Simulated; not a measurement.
# Cr3GeN: a trial structure relaxed, part 2 of 4

Where does Cr3GeN go from the start given, cubic perovskite type (Pm-3m, No. 221)?

DFT PBE, scalar-relativistic, plane waves, PAW. The steps go on from the part before.

## (5) Stability test: the unmoved cell on a coarse mesh

Input file input.yaml:

```yaml
crystal:
  lattice:
    - [3.8165948483, 0.0, 0.0]
    - [0.0, 3.8165948483, 0.0]
    - [0.0, 0.0, 3.8165948483]
  atoms:
    - { symbol: Cr, position: [1.0, 0.5, 0.5] }
    - { symbol: Cr, position: [0.5, 0.0, 0.5] }
    - { symbol: Cr, position: [0.5, 0.5, 0.0] }
    - { symbol: Ge, position: [0.0, 1.0, 1.0] }
    - { symbol: "N", position: [0.5, 0.5, 0.5] }
basis:
  ecutwfc: 420
kpoints:
  mp_grid: { grid: [6, 6, 6] }
hamiltonian:
  xc: pbe
scf:
  occupations: { method: gaussian, width: 0.1 }
output:
  forces: true
  stress: true
  eigenvalues: true
```

Started as:

```bash
$ dft run input.yaml --threads 1 --pin off --max-ram 2560MiB --backend cpu --events-out ev --progress --plain --runs-dir out
```

The program printed, cut to the lines that bear on the results:

```text
[...]
SCF converged after 7 iterations
Free energy (F): -14813.295583 eV
[...]
E sigma→0 (E₀):  -14813.285207 eV
Entropy (-TS):   -0.020751 eV (-4.150 meV/atom)
Fermi energy:    17.772309 eV
[...]
--- Forces (eV/Å), atoms counted from 1 ---
  atom   1  Cr     0.00000000    -0.00000000    -0.00000000
  atom   2  Cr     0.00000000     0.00000000     0.00000000
  atom   3  Cr     0.00000000    -0.00000000     0.00000000
  atom   4  Ge     0.00000000    -0.00000000     0.00000000
  atom   5  N     -0.00000000    -0.00000000    -0.00000000
[...]
--- Stress (GPa, compression-positive) ---
       -0.033321       0.000000       0.000000
        0.000000      -0.033321       0.000000
       -0.000000       0.000000      -0.033321
  P = ⅓ Tr σ = -0.0333 GPa (-0.333 kbar)
--- Band table (eV; the first three rows and the last of 20) ---
[...]
```

Wall time 2.6 s (1 thread of Arm Neoverse V1, shared host); peak memory 0.34 GiB.

## (6) Random kick, then relaxation

Atoms are moved at random (σ = 0.1 Å a coordinate) and the cell is strained at random by about 1.5 %.

Input file input.yaml:

```yaml
crystal:
  lattice:
    - [3.7295662201, -0.030976761, 0.0365632649]
    - [-0.030976761, 3.8320127491, 0.050464332]
    - [0.0365632649, 0.050464332, 3.7841523906]
  atoms:
    - { symbol: Cr, position: [1.0232856669, 0.489236065, 0.5106598066] }
    - { symbol: Cr, position: [0.4693350208, -0.0021926311, 0.4847750672] }
    - { symbol: Cr, position: [0.4871377103, 0.5250809224, -0.019070938] }
    - { symbol: Ge, position: [0.0352922808, 0.9695910271, 0.9898435547] }
    - { symbol: "N", position: [0.4849493212, 0.5182846166, 0.5337925096] }
basis:
  ecutwfc: 420
kpoints:
  mp_grid: { grid: [6, 6, 6] }
hamiltonian:
  xc: pbe
scf:
  occupations: { method: gaussian, width: 0.1 }
output:
  forces: true
  stress: true
  eigenvalues: true
relax:
  adjacent_minimum: "off"
  f_tol: 0.015
  max_steps: 120
  cell: { stress_tol: 0.15 }
```

Started as:

```bash
$ dft run input.yaml --threads 1 --pin off --max-ram 2560MiB --backend cpu --events-out ev --progress --plain --runs-dir out
```

The program printed:

```text
Warning: RAYON_NUM_THREADS=1 ignored (pool sized by the plan → 1); use --threads N
[... 10 set-up lines as earlier in the session ...]
Crystal: 5 atoms, lattice volume = 54.064 Å³
Basis set: ecut = 420 eV, 1045 PW (Γ), exchange–correlation on 50×54×54 points (8 copies of the dense FFT grid, shifted against one another)
Bands: 37, of which v1, the nominal top of the filled ones, is band 31 counted from 1 (30 counted from 0)
Symmetry: 1 space group operations
Space group: P1 (ITA 1), of the structure as read, at distance tolerance 3.8e-5 Å
k-points: 112 of 216 (time reversal used)
[... 10 set-up lines as earlier in the session ...]
SCF iter   1: F=—  HF=-14812.293674 eV  |F-HF|=—  |Δ(HF+E_count)|=         —  Δρ=1.44e-2  dr2=6.09e-2  ethr=1.77e-3  ⟨swp⟩=5.4  Hψ=13256  notcnv=0
preconditioner: auto → Kerker (q_TF=auto, 2.784 Å⁻¹)  [metal: Δε(μ)=0.008 eV  Ē_g=11.530 eV  σ=0.100 eV  W_gap=0.04  n_scr=18 (ndim 8)  ℏωp=30.7 eV  f_vac=0.000  D(μ)=4.41/eV (n_scr^D=56)]
SCF iter   2: F=—  HF=-14812.278885 eV  |F-HF|=—  |Δ(HF+E_count)|=   1.48e-2  Δρ=6.61e-3  dr2=1.49e-2  ethr=9.98e-5  ⟨swp⟩=1.0  Hψ=5042  notcnv=0
SCF iter   3: F=—  HF=-14812.277166 eV  |F-HF|=—  |Δ(HF+E_count)|=   1.72e-3  Δρ=1.68e-3  dr2=1.27e-3  ethr=2.45e-5  ⟨swp⟩=1.9  Hψ=4451  notcnv=0
SCF iter   4: F=—  HF=-14812.277052 eV  |F-HF|=—  |Δ(HF+E_count)|=   1.13e-4  Δρ=5.03e-4  dr2=1.29e-4  ethr=2.08e-6  ⟨swp⟩=2.0  Hψ=5043  notcnv=0
SCF iter   5: F=—  HF=-14812.277025 eV  |F-HF|=—  |Δ(HF+E_count)|=   2.71e-5  Δρ=1.75e-4  dr2=1.85e-5  ethr=2.12e-7  ⟨swp⟩=2.0  Hψ=5477  notcnv=0
SCF iter   6: F=—  HF=-14812.277106 eV  |F-HF|=—  |Δ(HF+E_count)|=   8.06e-5  Δρ=4.51e-5  dr2=8.54e-7  ethr=3.03e-8  ⟨swp⟩=2.0  Hψ=5598  notcnv=0
SCF iter   7: F=—  HF=-14812.277106 eV  |F-HF|=—  |Δ(HF+E_count)|=   1.48e-7  Δρ=1.93e-5  dr2=1.78e-7  ethr=1.64e-10  ⟨swp⟩=7.2  Hψ=16068  notcnv=0
SCF iter   8: F=-14812.277106 eV  HF=-14812.277106 eV  |F-HF|=2.39e-8  |Δ(HF+E_count)|=   6.61e-8  Δρ=6.18e-6  dr2=1.64e-8  ethr=1.64e-10  ⟨swp⟩=4.0  Hψ=13259  notcnv=0
SCF 1 converged in 8 iterations: F = -14812.277106 eV  dr2 = 1.64e-8
relax step   1: F+E_penalty+E_count = -14812.27710568 eV  Δ(F+E_penalty+E_count) = +0.000e0 eV  max|allowed force component| = 4.335e0 eV/Å  Δτ_max = 0.0000 Å  P = +18.314 GPa  Ω = 54.064 Å³  (8 SCF iters, dr2 threshold 1.00e-7 eV, accepted)
Crystal: 5 atoms, lattice volume = 55.078 Å³
Basis set: ecut = 420 eV, 1055 PW (Γ), exchange–correlation on 50×54×54 points (8 copies of the dense FFT grid, shifted against one another)
[... 2 set-up lines as earlier in the session ...]
iter 1 solved again at ethr=1.15e-4 eV; its pass at ethr=3.10e-3 eV (dr2=7.03e-2 eV) is discarded
SCF iter   1: F=—  HF=-14812.888181 eV  |F-HF|=—  |Δ(HF+E_count)|=         —  Δρ=1.19e-2  dr2=7.04e-2  ethr=1.15e-4  ⟨swp⟩=1.0  Hψ=20469  notcnv=0
preconditioner: auto → Kerker (q_TF=auto, 2.775 Å⁻¹)  [metal: Δε(μ)=0.022 eV  Ē_g=11.391 eV  σ=0.100 eV  W_gap=0.13  n_scr=18 (ndim 8)  ℏωp=30.4 eV  f_vac=0.000  D(μ)=4.00/eV (n_scr^D=32)]
SCF iter   2: F=—  HF=-14812.878480 eV  |F-HF|=—  |Δ(HF+E_count)|=   9.70e-3  Δρ=6.09e-3  dr2=2.25e-2  ethr=1.15e-4  ⟨swp⟩=1.2  Hψ=4169  notcnv=0
SCF iter   3: F=—  HF=-14812.873610 eV  |F-HF|=—  |Δ(HF+E_count)|=   4.87e-3  Δρ=1.40e-3  dr2=2.01e-3  ethr=3.70e-5  ⟨swp⟩=2.0  Hψ=5381  notcnv=0
SCF iter   4: F=—  HF=-14812.873103 eV  |F-HF|=—  |Δ(HF+E_count)|=   5.08e-4  Δρ=4.87e-4  dr2=1.56e-4  ethr=3.30e-6  ⟨swp⟩=2.0  Hψ=5574  notcnv=0
SCF iter   5: F=—  HF=-14812.873242 eV  |F-HF|=—  |Δ(HF+E_count)|=   1.40e-4  Δρ=1.57e-4  dr2=1.24e-5  ethr=2.55e-7  ⟨swp⟩=2.0  Hψ=5339  notcnv=0
SCF iter   6: F=—  HF=-14812.873240 eV  |F-HF|=—  |Δ(HF+E_count)|=   2.39e-6  Δρ=5.99e-5  dr2=1.66e-6  ethr=2.04e-8  ⟨swp⟩=2.9  Hψ=8256  notcnv=0
SCF iter   7: F=-14812.873240 eV  HF=-14812.873240 eV  |F-HF|=9.51e-8  |Δ(HF+E_count)|=   3.10e-7  Δρ=1.75e-5  dr2=1.33e-7  ethr=8.20e-10  ⟨swp⟩=5.6  Hψ=15359  notcnv=0
SCF 2 converged in 7 iterations: F = -14812.873240 eV  dr2 = 1.33e-7
relax step   2: F+E_penalty+E_count = -14812.87323961 eV  Δ(F+E_penalty+E_count) = -5.961e-1 eV  max|allowed force component| = 2.793e0 eV/Å  Δτ_max = 0.0896 Å  P = +7.489 GPa  Ω = 55.078 Å³  energy of the carried Pulay correction = -1.507e-3 eV  (7 SCF iters, dr2 threshold 5.00e-7 eV, accepted)
Crystal: 5 atoms, lattice volume = 56.400 Å³
Basis set: ecut = 420 eV, 1107 PW (Γ), exchange–correlation on 50×54×54 points (8 copies of the dense FFT grid, shifted against one another)
iter 1 solved again at ethr=4.53e-4 eV; its pass at ethr=3.10e-3 eV (dr2=2.76e-1 eV) is discarded
SCF iter   1: F=—  HF=-14813.314939 eV  |F-HF|=—  |Δ(HF+E_count)|=         —  Δρ=2.49e-2  dr2=2.75e-1  ethr=4.53e-4  ⟨swp⟩=1.0  Hψ=19957  notcnv=0
preconditioner: auto → Kerker (q_TF=auto, 2.764 Å⁻¹)  [metal: Δε(μ)=0.015 eV  Ē_g=11.238 eV  σ=0.100 eV  W_gap=0.08  n_scr=20 (ndim 8)  ℏωp=30.1 eV  f_vac=0.000  D(μ)=4.42/eV (n_scr^D=56)]
SCF iter   2: F=—  HF=-14813.267409 eV  |F-HF|=—  |Δ(HF+E_count)|=   4.75e-2  Δρ=1.32e-2  dr2=9.31e-2  ethr=4.51e-4  ⟨swp⟩=1.9  Hψ=4428  notcnv=0
SCF iter   3: F=—  HF=-14813.246269 eV  |F-HF|=—  |Δ(HF+E_count)|=   2.11e-2  Δρ=2.73e-3  dr2=6.68e-3  ethr=1.53e-4  ⟨swp⟩=2.0  Hψ=5545  notcnv=0
SCF iter   4: F=—  HF=-14813.244856 eV  |F-HF|=—  |Δ(HF+E_count)|=   1.41e-3  Δρ=1.03e-3  dr2=5.88e-4  ethr=1.10e-5  ⟨swp⟩=2.0  Hψ=6192  notcnv=0
SCF iter   5: F=—  HF=-14813.244558 eV  |F-HF|=—  |Δ(HF+E_count)|=   2.98e-4  Δρ=3.86e-4  dr2=8.16e-5  ethr=9.63e-7  ⟨swp⟩=2.0  Hψ=6130  notcnv=0
SCF iter   6: F=—  HF=-14813.244715 eV  |F-HF|=—  |Δ(HF+E_count)|=   1.57e-4  Δρ=1.16e-4  dr2=7.15e-6  ethr=1.34e-7  ⟨swp⟩=2.0  Hψ=6229  notcnv=0
SCF iter   7: F=—  HF=-14813.244715 eV  |F-HF|=—  |Δ(HF+E_count)|=   5.47e-7  Δρ=4.14e-5  dr2=7.38e-7  ethr=1.17e-8  ⟨swp⟩=2.4  Hψ=5872  notcnv=0
SCF iter   8: F=-14813.244714 eV  HF=-14813.244715 eV  |F-HF|=7.56e-8  |Δ(HF+E_count)|=   9.40e-8  Δρ=1.33e-5  dr2=8.21e-8  ethr=8.20e-10  ⟨swp⟩=5.2  Hψ=15757  notcnv=0
SCF 3 converged in 8 iterations: F = -14813.244714 eV  dr2 = 8.21e-8
relax step   3: F+E_penalty+E_count = -14813.24471450 eV  Δ(F+E_penalty+E_count) = -3.715e-1 eV  max|allowed force component| = 2.793e-1 eV/Å  Δτ_max = 0.1075 Å  P = -2.152 GPa  Ω = 56.400 Å³  energy of the carried Pulay correction = -3.429e-3 eV  (8 SCF iters, dr2 threshold 5.00e-7 eV, accepted)
[... 12 lines left out ...]
relax step   4: F+E_penalty+E_count = -14813.36409389 eV  Δ(F+E_penalty+E_count) = -1.194e-1 eV  max|allowed force component| = 1.715e-1 eV/Å  Δτ_max = 0.0931 Å  P = +1.074 GPa  Ω = 55.748 Å³  energy of the carried Pulay correction = -2.486e-3 eV  (7 SCF iters, dr2 threshold 5.00e-7 eV, accepted)
[... 12 lines left out ...]
relax step   5: F+E_penalty+E_count = -14813.36874938 eV  Δ(F+E_penalty+E_count) = -4.655e-3 eV  max|allowed force component| = 2.067e-1 eV/Å  Δτ_max = 0.0483 Å  P = +0.256 GPa  Ω = 56.105 Å³  energy of the carried Pulay correction = -3.003e-3 eV  (7 SCF iters, dr2 threshold 5.00e-7 eV, accepted)
[... 12 lines left out ...]
relax step   6: F+E_penalty+E_count = -14813.37596527 eV  Δ(F+E_penalty+E_count) = -7.216e-3 eV  max|allowed force component| = 6.510e-2 eV/Å  Δτ_max = 0.0297 Å  P = -0.739 GPa  Ω = 56.207 Å³  energy of the carried Pulay correction = -3.150e-3 eV  (7 SCF iters, dr2 threshold 5.00e-7 eV, accepted)
[... 12 lines left out ...]
relax step   7: F+E_penalty+E_count = -14813.37749509 eV  Δ(F+E_penalty+E_count) = -1.530e-3 eV  max|allowed force component| = 3.638e-3 eV/Å  Δτ_max = 0.0094 Å  P = -0.017 GPa  Ω = 56.040 Å³  energy of the carried Pulay correction = -2.909e-3 eV  (6 SCF iters, dr2 threshold 5.00e-7 eV, accepted)
[... 11 lines left out ...]
relax step   8: F+E_penalty+E_count = -14813.38172396 eV  Δ(F+E_penalty+E_count) = -4.229e-3 eV  max|allowed force component| = 3.606e-3 eV/Å  Δτ_max = 0.0000 Å  P = +0.111 GPa  Ω = 56.040 Å³  stress off target by 2.06e-1 GPa  SCF on the basis re-selected at this cell (its energy is not comparable with the rows above)  (6 SCF iters)
[... 13 lines left out ...]
relax step   9: F+E_penalty+E_count = -14813.38171307 eV  Δ(F+E_penalty+E_count) = +1.090e-5 eV  max|allowed force component| = 1.954e-4 eV/Å  Δτ_max = 0.0011 Å  P = +0.003 GPa  Ω = 56.068 Å³  energy of the carried Pulay correction = -4.082e-5 eV  (6 SCF iters, dr2 threshold 1.07e-7 eV, accepted)
iter 1 solved again at ethr=4.89e-8 eV; its pass at ethr=3.10e-3 eV (dr2=2.98e-5 eV) is discarded
SCF iter   1: F=—  HF=-14813.381310 eV  |F-HF|=—  |Δ(HF+E_count)|=         —  Δρ=1.29e-4  dr2=2.68e-7  ethr=4.89e-8  ⟨swp⟩=3.0  Hψ=23592  notcnv=0
SCF iter   2: F=—  HF=-14813.381741 eV  |F-HF|=—  |Δ(HF+E_count)|=   4.31e-4  Δρ=6.59e-5  dr2=7.91e-8  ethr=4.39e-10  ⟨swp⟩=2.6  Hψ=7742  notcnv=0
SCF iter   3: F=—  HF=-14813.381746 eV  |F-HF|=—  |Δ(HF+E_count)|=   4.74e-6  Δρ=2.63e-5  dr2=9.72e-9  ethr=1.30e-10  ⟨swp⟩=2.0  Hψ=4627  notcnv=0
iter 4 did not close the SCF: its close was put off for the readings that it lacked (scf_convergence_deferred on its scf_iter line)
SCF iter   4: F=-14813.381747 eV  HF=-14813.381747 eV  |F-HF|=4.36e-9  |Δ(HF+E_count)|=   9.00e-7  Δρ=2.01e-6  dr2=2.80e-10  ethr=1.59e-11  ⟨swp⟩=2.0  Hψ=4708  notcnv=0
iter 5 did not close the SCF: its close was put off for the readings that it lacked (scf_convergence_deferred on its scf_iter line)
SCF iter   5: F=-14813.381747 eV  HF=-14813.381747 eV  |F-HF|=5.64e-11  |Δ(HF+E_count)|=   4.55e-9  Δρ=4.42e-7  dr2=8.22e-11  ethr=1.00e-12  ⟨swp⟩=2.0  Hψ=6233  notcnv=0
SCF iter   6: F=-14813.381747 eV  HF=-14813.381747 eV  |F-HF|=9.09e-12  |Δ(HF+E_count)|=  3.64e-12  Δρ=1.75e-7  dr2=1.25e-11  ethr=1.00e-12  ⟨swp⟩=2.0  Hψ=10793  notcnv=0
SCF 10 converged in 6 iterations: F = -14813.381747 eV  dr2 = 1.25e-11
relax step  10: F+E_penalty+E_count = -14813.38174673 eV  Δ(F+E_penalty+E_count) = -3.366e-5 eV  max|allowed force component| = 2.026e-4 eV/Å  Δτ_max = 0.0000 Å  P = +0.003 GPa  Ω = 56.068 Å³  stress off target by 8.25e-3 GPa  SCF on the basis re-selected at this cell (its energy is not comparable with the rows above)  (6 SCF iters)
basis re-selected at this cell: Δ(F+E_penalty+E_count) = -3.366e-5 eV, ΔP = +0.000 GPa vs the last step (what re-selecting the basis moved, of the pressure what is left beyond the Pulay correction that the steps carried, after the strain that the cell walked since its last selection, with what the two solves' SCF thresholds leave and, on support functions, any second-order correction that the steps lacked; it is no measure of the basis error at this ecutwfc). This SCF's stress stands 8.25e-3 GPa from its target on what of the cell is left free (relax.cell.stress_tol is 1.50e-1 GPa) and its largest allowed force component is 2.03e-4 eV/Å (relax.f_tol is 1.50e-2 eV/Å): within both
SCF converged after 6 iterations
Free energy (F): -14813.381747 eV
Harris-Foulkes:  -14813.381747 eV  (|F-HF|=9.09e-12)
Internal energy: -14813.355842 eV  (E = F + TS)
E sigma→0 (E₀):  -14813.368794 eV
Entropy (-TS):   -0.025905 eV (-5.181 meV/atom)
Fermi energy:    17.470848 eV
--- Per-component energies (eV) ---
  E_band       = -513.445943
  E_kinetic    = 1280.912267
  E_local      = -5910.885643  (includes V_loc(G=0)·N_el)
  E_nonlocal   = 704.634650
  E_hartree    = 2574.058624
  E_xc         = -557.037338
  E_vxc        = -679.023179  (∫ρ·V_xc dr)
  E_paw        = -5736.411567  (= ΣΔE_a)
  E_vpaw       = -1057.202663  (= ΣTr[D̂ρ^β])
  E_aug_tail   = 0.001456  (compensation charges beyond the density's cutoff)
  E_ewald      = -7168.628291
  E_smearing   = -0.025905  (= −TS)
  E_closure    = -0.000000  (closes the sum)
  Σ components = -14813.381747   (vs F -14813.381747, Δ=0.00e0)
--- Forces (eV/Å), atoms counted from 1 ---
  atom   1  Cr     0.00001551     0.00020259     0.00007590
  atom   2  Cr     0.00003037     0.00007687    -0.00003372
  atom   3  Cr     0.00005735    -0.00013440    -0.00004561
  atom   4  Ge     0.00001659    -0.00001681    -0.00004083
  atom   5  N     -0.00011990    -0.00012827     0.00004419
  max |Σ_I F_I| component: 7.65e-8 eV/Å
--- Stress (GPa, compression-positive) ---
        0.007074      -0.000602      -0.002966
       -0.000602       0.006168       0.001319
       -0.002966       0.001319      -0.003737
  P = ⅓ Tr σ = 0.0032 GPa (0.032 kbar)
--- Band table (eV; the first three rows and the last of 112) ---
  k-point 0: bands = ["-54.3816", "-54.2477", "-54.2203", "-25.9861", "-25.9486", "-25.9485", "-25.6090", "-25.5939", "-25.5939", "-25.5371", "-25.4889", "-25.4889", "-7.0470", "-7.0470", "-7.0450", "-7.0426", "-7.0426", "0.0065", "6.7317", "12.1336", "12.4903", "12.4904", "14.6210", "14.6950", "14.7495", "14.7498", "14.7555", "16.6506", "16.6509", "16.9209", "17.5015", "18.0292", "18.4678", "18.4679", "18.6711", "19.0165", "19.6502"]
  k-point 1: bands = ["-54.3775", "-54.2480", "-54.2240", "-25.9987", "-25.9410", "-25.9115", "-25.6368", "-25.5920", "-25.5857", "-25.5413", "-25.4984", "-25.4974", "-7.0469", "-7.0467", "-7.0437", "-7.0419", "-7.0398", "0.1593", "6.9003", "11.7506", "12.2062", "12.3223", "14.3160", "14.4523", "14.5591", "14.8765", "15.0686", "16.4074", "16.5124", "16.7412", "17.7145", "18.0204", "18.5127", "18.5360", "18.8558", "19.2018", "19.6271"]
  k-point 2: bands = ["-54.3687", "-54.2488", "-54.2317", "-26.0048", "-25.9250", "-25.8410", "-25.6883", "-25.5900", "-25.5863", "-25.5619", "-25.5202", "-25.5008", "-7.0466", "-7.0457", "-7.0417", "-7.0404", "-7.0339", "0.4924", "7.2508", "11.0417", "11.8346", "12.0396", "13.0369", "14.1857", "14.3302", "15.0384", "15.6692", "16.4372", "16.5092", "16.8745", "17.9140", "17.9696", "18.3527", "18.6030", "18.7440", "19.3629", "19.7237"]
  k-point 111: bands = ["-54.3491", "-54.2494", "-54.2494", "-26.2492", "-25.8352", "-25.8351", "-25.6732", "-25.6438", "-25.6358", "-25.4869", "-25.4869", "-25.4051", "-7.0514", "-7.0514", "-7.0471", "-7.0287", "-7.0250", "2.0030", "8.4897", "9.5371", "9.5372", "9.6145", "14.1004", "14.1007", "14.3005", "16.0403", "16.0939", "16.0942", "16.3087", "16.6772", "16.6776", "17.6180", "18.0121", "18.8256", "18.8257", "18.9370", "19.0999"]
--- Relaxed structure (8 steps of the walk, 8 accepted, 2 SCFs on fresh bases) ---
  F+E_penalty+E_count = -14813.38174673 eV   max|allowed force component| = 2.026e-4 eV/Å   (the final SCF, on the basis selected at the relaxed cell)
  cell:  # Å, volume = 56.0680 Å³
    - [3.8011179253359333, -0.0003145810683658157, 5.8334369660531515e-5]
    - [0.0003412586743204582, 3.8803614855660755, -0.0005626646768411361]
    - [5.729181645386383e-5, 0.0004893626273530169, 3.801291768310921]
  atoms:
    - { symbol: Cr, position: [1.0000016730859753, 0.43690583850898435, 0.5000001201938048] }
    - { symbol: Cr, position: [0.4999982751014814, 3.947328326695944e-6, 0.5000033522469718] }
    - { symbol: Cr, position: [0.4999988608752077, 0.5630760517568102, -9.03495269207388e-7] }
    - { symbol: Ge, position: [-1.718382528815157e-6, 1.0000031200669193, 0.9999997668394761] }
    - { symbol: N, position: [0.5000029093198646, 0.5000110423389592, 0.49999766431501624] }
```

Wall time 4.4 min (1 thread of Arm Neoverse V1, shared host); peak memory 0.45 GiB.

Step by step:

| step | energy from step 1 (eV/cell) | largest force component (eV/Å) | pressure (GPa) | volume (Å³) |
| --- | --- | --- | --- | --- |
| 1 | 0.0000 | 4.3350 | 18.31 | 54.06 |
| 2 | -0.5961 | 2.7935 | 7.49 | 55.08 |
| 3 | -0.9676 | 0.2793 | -2.15 | 56.40 |
| 4 | -1.0870 | 0.1715 | 1.07 | 55.75 |
| 5 | -1.0916 | 0.2067 | 0.26 | 56.10 |
| 6 | -1.0989 | 0.0651 | -0.74 | 56.21 |
| 7 | -1.1004 | 0.0036 | -0.02 | 56.04 |
| 8 | -1.1046 | 0.0036 | 0.11 | 56.04 |
| 9 | -1.1046 | 0.0002 | 0.00 | 56.07 |
| 10 | -1.1046 | 0.0002 | 0.00 | 56.07 |

Step 1 is the start. Steps 8, 10 each repeat the geometry before them on a plane-wave basis chosen anew, so the energy can jump there without any move.

|  | before | after | change |
| --- | --- | --- | --- |
| a (Å) | 3.730 | 3.801 | +1.9 % |
| b (Å) | 3.832 | 3.880 | +1.2 % |
| c (Å) | 3.785 | 3.801 | +0.4 % |
| α (°) | 88.49 | 90.00 | +1.7 % |
| β (°) | 88.89 | 90.00 | +1.2 % |
| γ (°) | 90.93 | 90.00 | -1.0 % |
| volume (Å³/atom) | 10.81 | 11.21 | +3.7 % |
| shortest distance (Å) | 1.693 | 1.916 | +13.2 % |
| space group (0.01 Å) | P1 | P-4m2 | changed |

Against the unmoved cell on the same mesh the energy changed by -16.7 meV/atom and the volume by +0.9 %; the space group found is P-4m2 at a tolerance of 0.1 Å. It fell into a lower structure: the start was a saddle or a shallow minimum. That structure is relaxed properly next.

## (7) Probe: one point at the start (the lower structure)

Input file input.yaml:

```yaml
crystal:
  lattice:
    - [3.8012048695, 0.0, 0.0]
    - [0.0, 3.8012048695, 0.0]
    - [0.0, 0.0, 3.8803615414]
  atoms:
    - { symbol: Cr, position: [0.0, 0.5, 0.0630972816] }
    - { symbol: Cr, position: [0.0, 0.0, 0.5] }
    - { symbol: Cr, position: [0.5, 0.0, 0.9369027184] }
    - { symbol: Ge, position: [0.5, 0.5, 0.5] }
    - { symbol: "N", position: [0.0, 0.0, 0.0] }
basis:
  ecutwfc: 420
kpoints:
  mp_grid: { grid: [6, 6, 6] }
hamiltonian:
  xc: pbe
scf:
  occupations: { method: gaussian, width: 0.1 }
  lower_state_search: "off"
output:
  forces: true
  stress: true
  eigenvalues: true
```

Started as:

```bash
$ dft run input.yaml --threads 1 --pin off --max-ram 2560MiB --backend cpu --events-out ev --progress --plain --runs-dir out
```

The program printed, cut to the lines that bear on the results:

```text
Warning: RAYON_NUM_THREADS=1 ignored (pool sized by the plan → 1); use --threads N
[...]
[... 5 set-up lines as earlier in the session ...]
[...]
Crystal: 5 atoms, lattice volume = 56.068 Å³
[...]
  atom   2  Cr     0.00000000     0.00000000     0.00000000
  atom   3  Cr     0.00000000     0.00000000     0.00049029
  atom   4  Ge     0.00000000     0.00000000     0.00000000
  atom   5  N     -0.00000000     0.00000000     0.00000000
[...]
--- Stress (GPa, compression-positive) ---
        0.001638       0.000000      -0.000000
        0.000000       0.001638       0.000000
       -0.000000       0.000000       0.008291
  P = ⅓ Tr σ = 0.0039 GPa (0.039 kbar)
--- Band table (eV; the first three rows and the last of 40) ---
[...]
```

Wall time 8.1 s (1 thread of Arm Neoverse V1, shared host); peak memory 0.34 GiB.

Read-out: pressure 0.0 GPa, largest force 0.00 eV/Å, gap on this mesh none (metal). The gap decides the next run's mesh: 10×10×10 points.

(Part 2 of 4 ends here.)
